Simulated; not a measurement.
# C12H20O4Sn: relaxing the atoms, batch in weak fields and harmonic vibrations

The task, for C12H20O4Sn: 4 runs in a chain (relaxing the atoms, batch in weak fields and harmonic vibrations).

Method: DFT PBE+D3(BJ), Gaussian basis def2-SVP, and further levels as typed in the inputs.

**1. The starting structure**

Bond lengths (14 of 38 bonds, heavy atoms first): Sn1–O2 2.179 Å, Sn1–O3 2.179 Å, O2–C4 1.294 Å, O3–C5 1.294 Å, C4–C6 1.391 Å, C5–C6 1.391 Å, C4–C8 1.510 Å, C5–C12 1.510 Å, Sn1–O16 2.179 Å, Sn1–O17 2.179 Å, O16–C18 1.294 Å, O17–C19 1.294 Å, C18–C20 1.391 Å, C19–C20 1.391 Å. Angles (14 of 73 angles, heavy atoms first): Sn1–O2–C4 125.7°, O2–Sn1–O3 86.3°, O2–Sn1–O16 93.7°, O2–Sn1–O17 180.0°, O2–Sn1–C30 90.0°, O2–Sn1–C34 90.0°, O3–Sn1–O16 180.0°, O3–Sn1–O17 93.7°, O3–Sn1–C30 90.0°, O3–Sn1–C34 90.0°, O16–Sn1–O17 86.3°, O16–Sn1–C30 90.0°, O16–Sn1–C34 90.0°, O17–Sn1–C30 90.0°.

Structure file:

```xyz
37

Sn    0.0000    0.0000    0.0000
O     1.5900    1.4900    0.0000
O     1.5900   -1.4900    0.0000
C     2.8600    1.2400    0.0000
C     2.8600   -1.2400    0.0000
C     3.4900    0.0000    0.0000
H     4.5700    0.0000    0.0000
C     3.6603    2.5205    0.0000
H     3.8541    2.8306   -1.0326
H     3.0958    3.3046    0.5163
H     4.6124    2.3567    0.5163
C     3.6603   -2.5205    0.0000
H     3.8541   -2.8306   -1.0326
H     4.6124   -2.3567    0.5163
H     3.0958   -3.3046    0.5163
O    -1.5900    1.4900    0.0000
O    -1.5900   -1.4900    0.0000
C    -2.8600    1.2400    0.0000
C    -2.8600   -1.2400    0.0000
C    -3.4900    0.0000    0.0000
H    -4.5700    0.0000    0.0000
C    -3.6603    2.5205    0.0000
H    -3.8541    2.8306    1.0326
H    -3.0958    3.3046   -0.5163
H    -4.6124    2.3567   -0.5163
C    -3.6603   -2.5205    0.0000
H    -3.8541   -2.8306    1.0326
H    -4.6124   -2.3567   -0.5163
H    -3.0958   -3.3046   -0.5163
C     0.0000    0.0000    2.1150
H     0.0000    1.0326    2.4807
H    -0.8942   -0.5163    2.4807
H     0.8942   -0.5163    2.4807
C     0.0000    0.0000   -2.1150
H    -0.8942   -0.5163   -2.4807
H     0.0000    1.0326   -2.4807
H     0.8942   -0.5163   -2.4807
```

**2. Relaxing the atoms: C12H20O4Sn**

Input file input.yaml:

```yaml
relax:
  f_tol: 0.003
  max_steps: 200
crystal:
  periodic: [false, false, false]
  atoms:
    - { symbol: Sn, position_ang: [0.0, 0.0, 0.0] }
    - { symbol: O, position_ang: [1.59, 1.49, 0.0] }
    - { symbol: O, position_ang: [1.59, -1.49, 0.0] }
    - { symbol: C, position_ang: [2.86, 1.24, 0.0] }
    - { symbol: C, position_ang: [2.86, -1.24, 0.0] }
    - { symbol: C, position_ang: [3.49, 0.0, 0.0] }
    - { symbol: H, position_ang: [4.57, 0.0, 0.0] }
    - { symbol: C, position_ang: [3.6603, 2.52048, 0.0] }
    - { symbol: H, position_ang: [3.85414, 2.83062, -1.03258] }
    - { symbol: H, position_ang: [3.09582, 3.30457, 0.51629] }
    - { symbol: H, position_ang: [4.61245, 2.35667, 0.51629] }
    - { symbol: C, position_ang: [3.6603, -2.52048, 0.0] }
    - { symbol: H, position_ang: [3.85414, -2.83062, -1.03258] }
    - { symbol: H, position_ang: [4.61245, -2.35667, 0.51629] }
    - { symbol: H, position_ang: [3.09582, -3.30457, 0.51629] }
    - { symbol: O, position_ang: [-1.59, 1.49, 0.0] }
    - { symbol: O, position_ang: [-1.59, -1.49, 0.0] }
    - { symbol: C, position_ang: [-2.86, 1.24, 0.0] }
    - { symbol: C, position_ang: [-2.86, -1.24, 0.0] }
    - { symbol: C, position_ang: [-3.49, 0.0, 0.0] }
    - { symbol: H, position_ang: [-4.57, 0.0, 0.0] }
    - { symbol: C, position_ang: [-3.6603, 2.52048, 0.0] }
    - { symbol: H, position_ang: [-3.85414, 2.83062, 1.03258] }
    - { symbol: H, position_ang: [-3.09582, 3.30457, -0.51629] }
    - { symbol: H, position_ang: [-4.61245, 2.35667, -0.51629] }
    - { symbol: C, position_ang: [-3.6603, -2.52048, 0.0] }
    - { symbol: H, position_ang: [-3.85414, -2.83062, 1.03258] }
    - { symbol: H, position_ang: [-4.61245, -2.35667, -0.51629] }
    - { symbol: H, position_ang: [-3.09582, -3.30457, -0.51629] }
    - { symbol: C, position_ang: [0.0, 0.0, 2.115] }
    - { symbol: H, position_ang: [0.0, 1.03258, 2.48073] }
    - { symbol: H, position_ang: [-0.89424, -0.51629, 2.48073] }
    - { symbol: H, position_ang: [0.89424, -0.51629, 2.48073] }
    - { symbol: C, position_ang: [0.0, 0.0, -2.115] }
    - { symbol: H, position_ang: [-0.89424, -0.51629, -2.48073] }
    - { symbol: H, position_ang: [0.0, 1.03258, -2.48073] }
    - { symbol: H, position_ang: [0.89424, -0.51629, -2.48073] }
basis:
  gaussian: { orbitals: def2-SVP }
hamiltonian:
  xc: pbe
  dispersion: d3bj
```

The run is started by

```console
dft run input.yaml --threads 8 --pin off --max-ram 20480MiB --backend cpu --events-out ev --progress --plain --runs-dir out
```

Output:

```text
Warning: RAYON_NUM_THREADS=8 ignored (pool sized by the plan → 8); use --threads N
The last accepted step is kept in <dir> (removed where the run ends without a failure and the disk answers)
Engine: dft, x86_64-unknown-linux-gnu
Functional definition: PBE
  parameter kappa = 0.804
  parameter beta = 0.06672455060314922
  exchange = pbe_x(kappa = kappa, mu = beta*pi^2/3)
  correlation = pbe_c(beta = beta)
3919 factors; their error is unknown
mean field evaluation 1: about -26709.7872 eV, gradient 1.3e2 eV
mean field evaluation 2: about -26666.2342 eV, gradient 1.8e2 eV
mean field evaluation 4: about -26749.9359 eV, gradient 1.9e1 eV
mean field evaluation 8: about -26750.6678 eV, gradient 2.1e-1 eV
mean field evaluation 16: about -26750.4790 eV, gradient 2.8e-3 eV
mean field -26750.47900376 eV, -983.0619712621 hartree, gradient 2.6e-5 eV, S^2 0.000000; 0 other end points of the search recorded, 0 dependent functions left out
the calculation of the forces begins
reference -26750.47907261 eV, -983.0619737924 hartree; 73, 73 occupied and 277, 277 virtual orbitals, 3919 factors
relax step   1: F+E_penalty+E_count = -26751.61455649 eV  Δ(F+E_penalty+E_count) = +0.000e0 eV  max|allowed force component| = 1.754e0 eV/Å  Δτ_max = 0.0000 Å  (40 SCF iters, accepted)
[... from here on, the SCF cycles and remarks between the steps are left out ...]
relax step   2: F+E_penalty+E_count = -26751.96437639 eV  Δ(F+E_penalty+E_count) = -3.498e-1 eV  max|allowed force component| = 6.024e-1 eV/Å  Δτ_max = 0.1473 Å  (36 SCF iters, accepted)
relax step   3: F+E_penalty+E_count = -26752.00221389 eV  Δ(F+E_penalty+E_count) = -3.784e-2 eV  max|allowed force component| = 1.903e-1 eV/Å  Δτ_max = 0.0603 Å  (36 SCF iters, accepted)
relax step   4: F+E_penalty+E_count = -26752.00852562 eV  Δ(F+E_penalty+E_count) = -6.312e-3 eV  max|allowed force component| = 1.248e-1 eV/Å  Δτ_max = 0.0327 Å  (36 SCF iters, accepted)
relax step   5: F+E_penalty+E_count = -26752.01351795 eV  Δ(F+E_penalty+E_count) = -4.992e-3 eV  max|allowed force component| = 7.548e-2 eV/Å  Δτ_max = 0.0367 Å  (36 SCF iters, accepted)
relax step   6: F+E_penalty+E_count = -26752.02045707 eV  Δ(F+E_penalty+E_count) = -6.939e-3 eV  max|allowed force component| = 9.178e-2 eV/Å  Δτ_max = 0.0791 Å  (36 SCF iters, accepted)
relax step   7: F+E_penalty+E_count = -26752.02421684 eV  Δ(F+E_penalty+E_count) = -3.760e-3 eV  max|allowed force component| = 1.290e-1 eV/Å  Δτ_max = 0.1019 Å  (36 SCF iters, accepted)
relax step   8: F+E_penalty+E_count = -26752.02806073 eV  Δ(F+E_penalty+E_count) = -3.844e-3 eV  max|allowed force component| = 1.106e-1 eV/Å  Δτ_max = 0.0323 Å  (37 SCF iters, accepted)
relax step   9: F+E_penalty+E_count = -26752.03388932 eV  Δ(F+E_penalty+E_count) = -5.829e-3 eV  max|allowed force component| = 1.238e-1 eV/Å  Δτ_max = 0.1212 Å  (35 SCF iters, accepted)
relax step  10: F+E_penalty+E_count = -26752.02997307 eV  Δ(F+E_penalty+E_count) = +3.916e-3 eV  max|allowed force component| = 2.608e-1 eV/Å  Δτ_max = 0.0673 Å  (36 SCF iters, rejected (line search))
relax step  11: F+E_penalty+E_count = -26752.04025673 eV  Δ(F+E_penalty+E_count) = -6.367e-3 eV  max|allowed force component| = 5.147e-2 eV/Å  Δτ_max = 0.0337 Å  (35 SCF iters, accepted)
relax step  12: F+E_penalty+E_count = -26752.04552038 eV  Δ(F+E_penalty+E_count) = -5.264e-3 eV  max|allowed force component| = 4.816e-2 eV/Å  Δτ_max = 0.0875 Å  (33 SCF iters, accepted)
relax step  13: F+E_penalty+E_count = -26752.04741971 eV  Δ(F+E_penalty+E_count) = -1.899e-3 eV  max|allowed force component| = 1.196e-1 eV/Å  Δτ_max = 0.1466 Å  (34 SCF iters, accepted)
relax step  14: F+E_penalty+E_count = -26752.05009394 eV  Δ(F+E_penalty+E_count) = -2.674e-3 eV  max|allowed force component| = 6.492e-2 eV/Å  Δτ_max = 0.0183 Å  (37 SCF iters, accepted)
relax step  15: F+E_penalty+E_count = -26752.05156466 eV  Δ(F+E_penalty+E_count) = -1.471e-3 eV  max|allowed force component| = 4.538e-2 eV/Å  Δτ_max = 0.0323 Å  (36 SCF iters, accepted)
relax step  16: F+E_penalty+E_count = -26752.05156466 eV  Δ(F+E_penalty+E_count) = -1.117e-9 eV  max|allowed force component| = 4.536e-2 eV/Å  Δτ_max = 0.0000 Å  (21 SCF iters, accepted)
relax step  17: F+E_penalty+E_count = -26752.05272296 eV  Δ(F+E_penalty+E_count) = -1.158e-3 eV  max|allowed force component| = 5.044e-2 eV/Å  Δτ_max = 0.0591 Å  (35 SCF iters, accepted)
relax step  18: F+E_penalty+E_count = -26752.05260239 eV  Δ(F+E_penalty+E_count) = +1.206e-4 eV  max|allowed force component| = 7.472e-2 eV/Å  Δτ_max = 0.0686 Å  (34 SCF iters, rejected (line search))
relax step  19: F+E_penalty+E_count = -26752.05323999 eV  Δ(F+E_penalty+E_count) = -5.170e-4 eV  max|allowed force component| = 2.831e-2 eV/Å  Δτ_max = 0.0335 Å  (35 SCF iters, accepted)
relax step  20: F+E_penalty+E_count = -26752.05343476 eV  Δ(F+E_penalty+E_count) = -1.948e-4 eV  max|allowed force component| = 2.555e-2 eV/Å  Δτ_max = 0.0385 Å  (36 SCF iters, accepted)
relax step  21: F+E_penalty+E_count = -26752.05345892 eV  Δ(F+E_penalty+E_count) = -2.416e-5 eV  max|allowed force component| = 3.646e-2 eV/Å  Δτ_max = 0.0119 Å  (36 SCF iters, accepted)
relax step  22: F+E_penalty+E_count = -26752.05355927 eV  Δ(F+E_penalty+E_count) = -1.004e-4 eV  max|allowed force component| = 1.141e-2 eV/Å  Δτ_max = 0.0055 Å  (29 SCF iters, accepted)
relax step  23: F+E_penalty+E_count = -26752.05360279 eV  Δ(F+E_penalty+E_count) = -4.352e-5 eV  max|allowed force component| = 1.215e-2 eV/Å  Δτ_max = 0.0095 Å  (27 SCF iters, accepted)
relax step  24: F+E_penalty+E_count = -26752.05365309 eV  Δ(F+E_penalty+E_count) = -5.030e-5 eV  max|allowed force component| = 1.107e-2 eV/Å  Δτ_max = 0.0144 Å  (37 SCF iters, accepted)
relax step  25: F+E_penalty+E_count = -26752.05375811 eV  Δ(F+E_penalty+E_count) = -1.050e-4 eV  max|allowed force component| = 1.803e-2 eV/Å  Δτ_max = 0.0343 Å  (35 SCF iters, accepted)
relax step  26: F+E_penalty+E_count = -26752.05377977 eV  Δ(F+E_penalty+E_count) = -2.166e-5 eV  max|allowed force component| = 2.980e-2 eV/Å  Δτ_max = 0.0700 Å  (34 SCF iters, accepted)
relax step  27: F+E_penalty+E_count = -26752.05387899 eV  Δ(F+E_penalty+E_count) = -9.922e-5 eV  max|allowed force component| = 1.466e-2 eV/Å  Δτ_max = 0.0286 Å  (37 SCF iters, accepted)
relax step  28: F+E_penalty+E_count = -26752.05396730 eV  Δ(F+E_penalty+E_count) = -8.831e-5 eV  max|allowed force component| = 1.105e-2 eV/Å  Δτ_max = 0.0217 Å  (36 SCF iters, accepted)
relax step  29: F+E_penalty+E_count = -26752.05405164 eV  Δ(F+E_penalty+E_count) = -8.433e-5 eV  max|allowed force component| = 3.099e-2 eV/Å  Δτ_max = 0.0733 Å  (33 SCF iters, accepted)
relax step  30: F+E_penalty+E_count = -26752.05402413 eV  Δ(F+E_penalty+E_count) = +2.751e-5 eV  max|allowed force component| = 2.340e-2 eV/Å  Δτ_max = 0.0718 Å  (34 SCF iters, rejected (line search))
relax step  31: F+E_penalty+E_count = -26752.05412938 eV  Δ(F+E_penalty+E_count) = -7.774e-5 eV  max|allowed force component| = 2.680e-2 eV/Å  Δτ_max = 0.0349 Å  (36 SCF iters, accepted)
relax step  32: F+E_penalty+E_count = -26752.05402833 eV  Δ(F+E_penalty+E_count) = +1.010e-4 eV  max|allowed force component| = 2.841e-2 eV/Å  Δτ_max = 0.0235 Å  (37 SCF iters, rejected (line search))
relax step  33: F+E_penalty+E_count = -26752.05420186 eV  Δ(F+E_penalty+E_count) = -7.248e-5 eV  max|allowed force component| = 1.558e-2 eV/Å  Δτ_max = 0.0112 Å  (37 SCF iters, accepted)
relax step  34: F+E_penalty+E_count = -26752.05420412 eV  Δ(F+E_penalty+E_count) = -2.259e-6 eV  max|allowed force component| = 1.272e-2 eV/Å  Δτ_max = 0.0153 Å  (38 SCF iters, accepted)
relax step  35: F+E_penalty+E_count = -26752.05423515 eV  Δ(F+E_penalty+E_count) = -3.103e-5 eV  max|allowed force component| = 3.071e-3 eV/Å  Δτ_max = 0.0020 Å  (29 SCF iters, accepted)
relax step  36: F+E_penalty+E_count = -26752.05424356 eV  Δ(F+E_penalty+E_count) = -8.412e-6 eV  max|allowed force component| = 2.107e-3 eV/Å  Δτ_max = 0.0053 Å  (28 SCF iters, accepted)
relax step  37: F+E_penalty+E_count = -26752.05427195 eV  Δ(F+E_penalty+E_count) = -2.839e-5 eV  max|allowed force component| = 4.299e-3 eV/Å  Δτ_max = 0.0309 Å  (36 SCF iters, accepted)
relax step  38: F+E_penalty+E_count = -26752.05428592 eV  Δ(F+E_penalty+E_count) = -1.397e-5 eV  max|allowed force component| = 7.704e-3 eV/Å  Δτ_max = 0.0242 Å  (37 SCF iters, accepted)
relax step  39: F+E_penalty+E_count = -26752.05429684 eV  Δ(F+E_penalty+E_count) = -1.092e-5 eV  max|allowed force component| = 8.176e-3 eV/Å  Δτ_max = 0.0125 Å  (38 SCF iters, accepted)
relax step  40: F+E_penalty+E_count = -26752.05431171 eV  Δ(F+E_penalty+E_count) = -1.487e-5 eV  max|allowed force component| = 6.531e-3 eV/Å  Δτ_max = 0.0159 Å  (37 SCF iters, accepted)
relax step  41: F+E_penalty+E_count = -26752.05432467 eV  Δ(F+E_penalty+E_count) = -1.296e-5 eV  max|allowed force component| = 9.124e-3 eV/Å  Δτ_max = 0.0277 Å  (35 SCF iters, accepted)
relax step  42: F+E_penalty+E_count = -26752.05432417 eV  Δ(F+E_penalty+E_count) = +4.984e-7 eV  max|allowed force component| = 1.011e-2 eV/Å  Δτ_max = 0.0122 Å  (39 SCF iters, rejected (line search))
relax step  43: F+E_penalty+E_count = -26752.05434279 eV  Δ(F+E_penalty+E_count) = -1.812e-5 eV  max|allowed force component| = 5.970e-3 eV/Å  Δτ_max = 0.0060 Å  (28 SCF iters, accepted)
relax step  44: F+E_penalty+E_count = -26752.05434313 eV  Δ(F+E_penalty+E_count) = -3.396e-7 eV  max|allowed force component| = 8.388e-3 eV/Å  Δτ_max = 0.0144 Å  (37 SCF iters, accepted)
relax step  45: F+E_penalty+E_count = -26752.05435466 eV  Δ(F+E_penalty+E_count) = -1.153e-5 eV  max|allowed force component| = 9.157e-3 eV/Å  Δτ_max = 0.0089 Å  (38 SCF iters, accepted)
relax step  46: F+E_penalty+E_count = -26752.05434699 eV  Δ(F+E_penalty+E_count) = +7.667e-6 eV  max|allowed force component| = 1.476e-2 eV/Å  Δτ_max = 0.0056 Å  (29 SCF iters, rejected (line search))
relax step  47: F+E_penalty+E_count = -26752.05436174 eV  Δ(F+E_penalty+E_count) = -7.083e-6 eV  max|allowed force component| = 2.068e-3 eV/Å  Δτ_max = 0.0025 Å  (29 SCF iters, accepted)
3919 factors; their error is unknown
mean field evaluation 352: about -26750.2322 eV, gradient 2.1e1 eV
mean field -26750.94123264 eV, -983.0789578602 hartree, gradient 1.3e-5 eV, S^2 0.000000; 1 other end points of the search recorded, 0 dependent functions left out
the calculation of the forces begins
reference -26750.94130228 eV, -983.0789604194 hartree; 73, 73 occupied and 277, 277 virtual orbitals, 3919 factors
Total energy: -26752.05443138 eV, -983.1198671593 hartree
Atom 0 at    -0.000011    -0.003177    -0.000134 Å, force     0.000415     0.001144     0.000465 eV/Å
Atom 1 at     1.650494     1.514249    -0.120457 Å, force    -0.000190    -0.000841     0.000183 eV/Å
Atom 2 at     1.655917    -1.515938    -0.121085 Å, force    -0.000421    -0.001000     0.000107 eV/Å
Atom 3 at     2.898626     1.275724     0.041326 Å, force    -0.001163     0.000575     0.000045 eV/Å
Atom 4 at     2.903068    -1.273333     0.041007 Å, force     0.001417     0.000889    -0.001682 eV/Å
Atom 5 at     3.511933     0.002318     0.158284 Å, force     0.000068    -0.001102     0.000650 eV/Å
Atom 6 at     4.601437     0.004231     0.296298 Å, force    -0.000007     0.000049    -0.000249 eV/Å
Atom 7 at     3.775723     2.509258     0.092576 Å, force     0.000177     0.000101     0.000082 eV/Å
Atom 8 at     3.642742     3.086307    -0.845441 Å, force     0.000024    -0.000009    -0.000045 eV/Å
Atom 9 at     3.429106     3.166411     0.916214 Å, force    -0.000071     0.000010    -0.000096 eV/Å
Atom 10 at     4.847449     2.277923     0.231580 Å, force     0.000020     0.000056    -0.000055 eV/Å
Atom 11 at     3.784550    -2.503768     0.092280 Å, force    -0.000123    -0.000281     0.000820 eV/Å
Atom 12 at     3.651029    -3.083118    -0.844222 Å, force     0.000124     0.000253     0.000030 eV/Å
Atom 13 at     4.855836    -2.268597     0.228241 Å, force    -0.000152     0.000002     0.000039 eV/Å
Atom 14 at     3.442292    -3.160457     0.918142 Å, force     0.000028    -0.000131    -0.000202 eV/Å
Atom 15 at    -1.650424     1.514013     0.120429 Å, force    -0.000554     0.000152     0.000194 eV/Å
Atom 16 at    -1.655919    -1.516212     0.120916 Å, force     0.001198    -0.000004    -0.000905 eV/Å
Atom 17 at    -2.898581     1.275499    -0.041168 Å, force     0.000187     0.000341    -0.000824 eV/Å
Atom 18 at    -2.903072    -1.273566    -0.041079 Å, force    -0.000956     0.000438     0.002068 eV/Å
Atom 19 at    -3.511919     0.002107    -0.158168 Å, force    -0.000113    -0.000466    -0.000602 eV/Å
Atom 20 at    -4.601438     0.004049    -0.296070 Å, force     0.000049     0.000112     0.000263 eV/Å
Atom 21 at    -3.775685     2.509042    -0.092273 Å, force    -0.000080     0.000003     0.000156 eV/Å
Atom 22 at    -3.642416     3.086152     0.845664 Å, force    -0.000065     0.000083     0.000057 eV/Å
Atom 23 at    -3.429314     3.166139    -0.916060 Å, force     0.000143    -0.000072     0.000110 eV/Å
Atom 24 at    -4.847457     2.277712    -0.230947 Å, force     0.000078     0.000021     0.000063 eV/Å
Atom 25 at    -3.784585    -2.503980    -0.092372 Å, force     0.000094    -0.000232    -0.000911 eV/Å
Atom 26 at    -3.651171    -3.083297     0.844168 Å, force    -0.000102     0.000293    -0.000026 eV/Å
Atom 27 at    -4.855850    -2.268783    -0.228439 Å, force     0.000110    -0.000026    -0.000028 eV/Å
Atom 28 at    -3.442258    -3.160708    -0.918173 Å, force    -0.000070    -0.000166     0.000197 eV/Å
Atom 29 at     0.171185    -0.006689     2.141952 Å, force    -0.000245     0.000170     0.000424 eV/Å
Atom 30 at    -0.338819     0.895594     2.526445 Å, force     0.000249    -0.000237     0.000373 eV/Å
Atom 31 at    -0.325546    -0.918043     2.522451 Å, force    -0.000020     0.000391    -0.000249 eV/Å
Atom 32 at     1.239622     0.000455     2.425351 Å, force    -0.000336     0.000043    -0.000356 eV/Å
Atom 33 at    -0.171203    -0.006366    -2.142214 Å, force     0.000256    -0.000640    -0.000240 eV/Å
Atom 34 at    -1.239646     0.000452    -2.425578 Å, force     0.000181    -0.000036     0.000253 eV/Å
Atom 35 at     0.338535     0.896017    -2.526827 Å, force    -0.000121    -0.000191     0.000300 eV/Å
Atom 36 at     0.325773    -0.917620    -2.522617 Å, force    -0.000027     0.000309    -0.000411 eV/Å
Dipole moment:    -0.000073     0.000789    -0.000048 e Å
```

It took 3.6 min on 8 threads of Intel Xeon Platinum 8488C (Sapphire Rapids), shared host; peak memory 1 GiB.

Relaxation path:

| step | energy from step 1 (eV) | largest force component (eV/Å) |
| --- | --- | --- |
| 1 | 0.0000 | 1.7536 |
| 2 | -0.3498 | 0.6024 |
| 3 | -0.3877 | 0.1903 |
| 4 | -0.3940 | 0.1248 |
| 5 | -0.3990 | 0.0755 |
| 6 | -0.4059 | 0.0918 |
| 7 | -0.4097 | 0.1290 |
| 8 | -0.4135 | 0.1106 |
| 9 | -0.4193 | 0.1238 |
| 10 | -0.4154 | 0.2608 |
| 11 | -0.4257 | 0.0515 |
| 12 | -0.4310 | 0.0482 |
| 13 | -0.4329 | 0.1196 |
| 14 | -0.4355 | 0.0649 |
| 15 | -0.4370 | 0.0454 |
| 16 | -0.4370 | 0.0454 |
| 17 | -0.4382 | 0.0504 |
| 18 | -0.4380 | 0.0747 |
| 19 | -0.4387 | 0.0283 |
| 20 | -0.4389 | 0.0256 |
| 21 | -0.4389 | 0.0365 |
| 22 | -0.4390 | 0.0114 |
| 23 | -0.4390 | 0.0122 |
| 24 | -0.4391 | 0.0111 |
| 25 | -0.4392 | 0.0180 |
| 26 | -0.4392 | 0.0298 |
| 27 | -0.4393 | 0.0147 |
| 28 | -0.4394 | 0.0110 |
| 29 | -0.4395 | 0.0310 |
| 30 | -0.4395 | 0.0234 |
| 31 | -0.4396 | 0.0268 |
| 32 | -0.4395 | 0.0284 |
| 33 | -0.4396 | 0.0156 |
| 34 | -0.4396 | 0.0127 |
| 35 | -0.4397 | 0.0031 |
| 36 | -0.4397 | 0.0021 |
| 37 | -0.4397 | 0.0043 |
| 38 | -0.4397 | 0.0077 |
| 39 | -0.4397 | 0.0082 |
| 40 | -0.4398 | 0.0065 |
| 41 | -0.4398 | 0.0091 |
| 42 | -0.4398 | 0.0101 |
| 43 | -0.4398 | 0.0060 |
| 44 | -0.4398 | 0.0084 |
| 45 | -0.4398 | 0.0092 |
| 46 | -0.4398 | 0.0148 |
| 47 | -0.4398 | 0.0021 |

Step 1 is the start. Steps 10, 18, 30, 32, 42, 46 were tried and not accepted.

Before: Bond lengths (14 of 38 bonds, heavy atoms first): Sn1–O2 2.179 Å, Sn1–O3 2.179 Å, O2–C4 1.294 Å, O3–C5 1.294 Å, C4–C6 1.391 Å, C5–C6 1.391 Å, C4–C8 1.510 Å, C5–C12 1.510 Å, Sn1–O16 2.179 Å, Sn1–O17 2.179 Å, O16–C18 1.294 Å, O17–C19 1.294 Å, C18–C20 1.391 Å, C19–C20 1.391 Å. Angles (14 of 73 angles, heavy atoms first): Sn1–O2–C4 125.7°, O2–Sn1–O3 86.3°, O2–Sn1–O16 93.7°, O2–Sn1–O17 180.0°, O2–Sn1–C30 90.0°, O2–Sn1–C34 90.0°, O3–Sn1–O16 180.0°, O3–Sn1–O17 93.7°, O3–Sn1–C30 90.0°, O3–Sn1–C34 90.0°, O16–Sn1–O17 86.3°, O16–Sn1–C30 90.0°, O16–Sn1–C34 90.0°, O17–Sn1–C30 90.0°.

After: Bond lengths (14 of 38 bonds, heavy atoms first): Sn1–O2 2.245 Å, Sn1–O3 2.246 Å, O2–C4 1.281 Å, O3–C5 1.281 Å, C4–C6 1.418 Å, C5–C6 1.418 Å, C4–C8 1.514 Å, C5–C12 1.514 Å, Sn1–O16 2.245 Å, Sn1–O17 2.246 Å, O16–C18 1.281 Å, O17–C19 1.281 Å, C18–C20 1.418 Å, C19–C20 1.418 Å. Angles (14 of 73 angles, heavy atoms first): Sn1–O2–C4 125.7°, O2–Sn1–O3 84.9°, O2–Sn1–O16 95.0°, O2–Sn1–O17 179.8°, O2–Sn1–C30 89.8°, O2–Sn1–C34 90.4°, O3–Sn1–O16 179.8°, O3–Sn1–O17 95.3°, O3–Sn1–C30 89.6°, O3–Sn1–C34 90.2°, O16–Sn1–O17 84.9°, O16–Sn1–C30 90.4°, O16–Sn1–C34 89.8°, O17–Sn1–C30 90.2°.

[end of part 1 of 4]
